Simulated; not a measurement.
# Y2Ta2F: a trial structure relaxed, part 3 of 3

Where does this trial cell of Y2Ta2F go when cell and atoms are let free?

DFT PBE, scalar-relativistic, plane waves, PAW. The steps go on from the part before.

### 5 Spin check on a coarse mesh

File input.yaml:

```yaml
crystal:
  lattice:
    - [5.4711593707, 0.0, 0.0]
    - [0.0, 5.4711593707, 0.0]
    - [0.0, 0.0, 6.8682626173]
  atoms:
    - { symbol: "Y", position: [0.0, 0.5, 0.5] }
    - { symbol: "Y", position: [0.5, 0.0, 0.5] }
    - { symbol: Ta, position: [0.0, 0.0, 0.6927534017], spin: 1.0 }
    - { symbol: Ta, position: [0.0, 0.0, 0.3072465983], spin: 1.0 }
    - { symbol: F, position: [0.0, 0.0, 0.0] }
basis:
  ecutwfc: 420
kpoints:
  mp_grid: { grid: [4, 4, 4] }
hamiltonian:
  xc: pbe
scf:
  occupations: { method: gaussian, width: 0.1 }
  lower_state_search: "off"
output:
  forces: true
  stress: true
  eigenvalues: true
  populations: true
magnetization:
  spin_polarized: true
```

Launch:

```console
> dft run input.yaml --threads 1 --pin off --max-ram 2560MiB --backend cpu --events-out ev --progress --plain --runs-dir out
```

Log, cut to the lines that bear on the results:

```text
[...]
SCF converged after 30 iterations
Magnetization: 0.1939 μB (27.5970 up, 27.4030 down)
Absolute magnetization: 0.2304 μB (∫|ρ↑−ρ↓|, with the PAW one-centre terms)
Spin contamination: 0.0033 ħ² per cell (⟨S²⟩ above its minimum at these occupations)
[...]
        0.000000       0.058188       0.000000
        0.000000       0.000000       0.017611
  P = ⅓ Tr σ = 0.0447 GPa (0.447 kbar)
--- Band table (eV; the first three rows and the last of 36) ---
[...]
--- Löwdin populations: 5 sites ---
  site symbol       q [e]    m [muB]
     0      Y     10.8013     0.0177
     1      Y     10.8013     0.0177
     2     Ta     12.8022     0.0775
     3     Ta     12.8022     0.0775
     4      F      7.4674     0.0023
  spilling = 0.005922 (of n_electrons = 55.000000)
```

It took 1.8 min on 1 thread of Intel Xeon at 2.50GHz (Skylake/Cascade Lake), shared host; peak memory 0.59 GiB.

By site:

```csv
atom,moment in the atom's sphere (μB),Löwdin electrons
Y1,0.01,10.80
Y2,0.01,10.80
Ta3,0.03,12.80
Ta4,0.03,12.80
F5,0.00,7.47
```

The Löwdin counts miss 0.33 of the 55 electrons, which the atomic orbitals do not span, so they are no charges.

The same cell is solved with trial moments on Ta. The largest site moment that stays is 0.03 μB and the cell's total 0.19 μB. The workflow keeps spin only above 0.25 μB on a site, so the next run goes without spin.

### 6 Final relaxation

The end of the coarse run is made exact in the group found at a tolerance of 0.06 Å and reduced to its primitive cell.

File input.yaml:

```yaml
crystal:
  lattice:
    - [5.4711593707, 0.0, 0.0]
    - [0.0, 5.4711593707, 0.0]
    - [0.0, 0.0, 6.8682626173]
  atoms:
    - { symbol: "Y", position: [0.0, 0.5, 0.5] }
    - { symbol: "Y", position: [0.5, 0.0, 0.5] }
    - { symbol: Ta, position: [0.0, 0.0, 0.6927534017] }
    - { symbol: Ta, position: [0.0, 0.0, 0.3072465983] }
    - { symbol: F, position: [0.0, 0.0, 0.0] }
basis:
  ecutwfc: 420
kpoints:
  mp_grid: { grid: [8, 8, 6] }
hamiltonian:
  xc: pbe
scf:
  occupations: { method: gaussian, width: 0.1 }
output:
  forces: true
  stress: true
  eigenvalues: true
relax:
  adjacent_minimum: "off"
  f_tol: 0.01
  max_steps: 80
  cell: { stress_tol: 0.05 }
```

Launch:

```console
> dft run input.yaml --threads 1 --pin off --max-ram 2560MiB --backend cpu --events-out ev --progress --plain --runs-dir out
```

Log, cut to the lines that bear on the results:

```text
Warning: RAYON_NUM_THREADS=1 ignored (pool sized by the plan → 1); use --threads N
[...]
Pseudopotentials: kind: paw
Pseudopotential: Y, paw, valence charge 11, recommended cutoff 420 eV (normal), Y.paw
Pseudopotential: Ta, paw, valence charge 13, recommended cutoff 420 eV (normal), Ta.paw
Pseudopotential: F, paw, valence charge 7, recommended cutoff 420 eV (normal), F.paw
Functional definition: PBE
[...]
Crystal: 5 atoms, lattice volume = 205.592 Å³
[...]
  cell:  # Å, volume = 205.7071 Å³
    - [5.4704677775140995, 2.2316597964130632e-35, 0.0]
    - [0.0, 5.4704677775140995, 0.0]
    - [0.0, 0.0, 6.873854979051572]
  atoms:
    - { symbol: Y, position: [3.437646089031811e-39, 0.5, 0.5] }
    - { symbol: Y, position: [0.5, -3.5450725293140685e-39, 0.5] }
    - { symbol: Ta, position: [3.437646089031811e-39, 7.519850819757087e-40, 0.6929714100008566] }
    - { symbol: Ta, position: [3.437646089031811e-39, 7.519850819757087e-40, 0.3070285899991434] }
    - { symbol: F, position: [3.437646089031811e-39, 7.519850819757087e-40, 0.0] }
```

It took 3.3 min on 1 thread of Intel Xeon at 2.50GHz (Skylake/Cascade Lake), shared host; peak memory 0.66 GiB.

Step by step:

| step | energy from step 1 (eV/cell) | largest force component (eV/Å) | pressure (GPa) | volume (Å³) |
| --- | --- | --- | --- | --- |
| 1 | 0.0000 | 0.0422 | 0.05 | 205.59 |
| 2 | 0.0001 | 0.0573 | -0.05 | 205.83 |
| 3 | -0.0001 | 0.0009 | 0.00 | 205.71 |
| 4 | -0.0001 | 0.0009 | 0.00 | 205.71 |

Step 1 is the start. Step 4 repeats the geometry before it on a plane-wave basis chosen anew for that cell, so its energy need not be comparable with the rows above. Step 2 was tried and not accepted.

|  | before | after | change |
| --- | --- | --- | --- |
| a (Å) | 5.471 | 5.470 | 0.0 % |
| b (Å) | 5.471 | 5.470 | 0.0 % |
| c (Å) | 6.868 | 6.874 | +0.1 % |
| volume (Å³/atom) | 41.12 | 41.14 | +0.1 % |
| shortest distance (Å) | 2.110 | 2.110 | 0.0 % |
| space group (0.01 Å) | P4/mmm | P4/mmm | same |

The run keeps the 16 symmetry operations of the start, so it could not have lowered the symmetry.

### 7 The same system, input altered

File input.yaml:

```yaml
crystal:
  lattice:
    - [5.4704677775, 0.0, 0.0]
    - [0.0, 5.4704677775, 0.0]
    - [0.0, 0.0, 6.8738549791]
  atoms:
    - { symbol: "Y", position: [0.0, 0.5, 0.5] }
    - { symbol: "Y", position: [0.5, 0.0, 0.5] }
    - { symbol: Ta, position: [0.0, 0.0, 0.69297141] }
    - { symbol: Ta, position: [0.0, 0.0, 0.30702859] }
    - { symbol: F, position: [0.0, 0.0, 0.0] }
basis:
  ecutwfc: 420
kpoints:
  mp_grid: { grid: [8, 8, 6] }
hamiltonian:
  xc: pbe
scf:
  occupations: { method: gaussian, width: 0.1 }
  max_iter: 50
output:
  forces: true
  eigenvalues: true
  stress: true
accuracy: 2.5
```

Launch:

```console
> dft run input.yaml --threads 1 --pin off --max-ram 2560MiB --backend cpu --events-out ev --progress --plain --runs-dir out
```

Log:

```text
Error: YAML parse error: error: line 25 column 1: unknown variant `2.5`, expected one of low, medium, high
  --> <input>:25:1
   |
23 |   eigenvalues: true
24 |   stress: true
25 | accuracy: 2.5
   | ^ unknown variant `2.5`, expected one of low, medium, high
```

Wall time 0.04 s (1 thread of Intel Xeon at 2.50GHz (Skylake/Cascade Lake), shared host); peak memory 0.027 GiB.

### 8 Why it ended so

Nothing was computed: the input was turned down at the start. The line that matters: «line 25 column 1: unknown variant `2.5`, expected one of low, medium, high»

In the input, accuracy is 2.5. The parser can't turn the typed value into what the key holds.

Fix: delete accuracy (the default then holds).

### 9 Outcome

What follows sums up all 3 parts. Changes of volume or cell count from the first structure of part 1.

| quantity | value |
| --- | --- |
| symmetry at the end (tolerance 0.05 Å) | space group P4/mmm (No. 123) |
| conventional cell | a = 5.470 Å, b = 5.470 Å, c = 6.874 Å, α = 90.00°, β = 90.00°, γ = 90.00° |
| volume | 41.14 Å³/atom |
| energy over the elements (uncorrected; H, N, O, F and Cl as molecules) | +0.56 eV/atom |
| gap on the mesh | none (metal) |

In words: The space group P4/mmm (No. 123) is kept, and the volume per atom grows by 88.0 % from the first guess. The formation energy is positive, so the separate elements lie lower. No finished test with a distortion of lower symmetry is shown, so the end may be a saddle point. Spin-orbit coupling is left out for Ta. Some metallic runs here have no spin polarisation while others do; where cell and settings agree, the difference is what magnetism gains. Other magnetic orders were not searched.
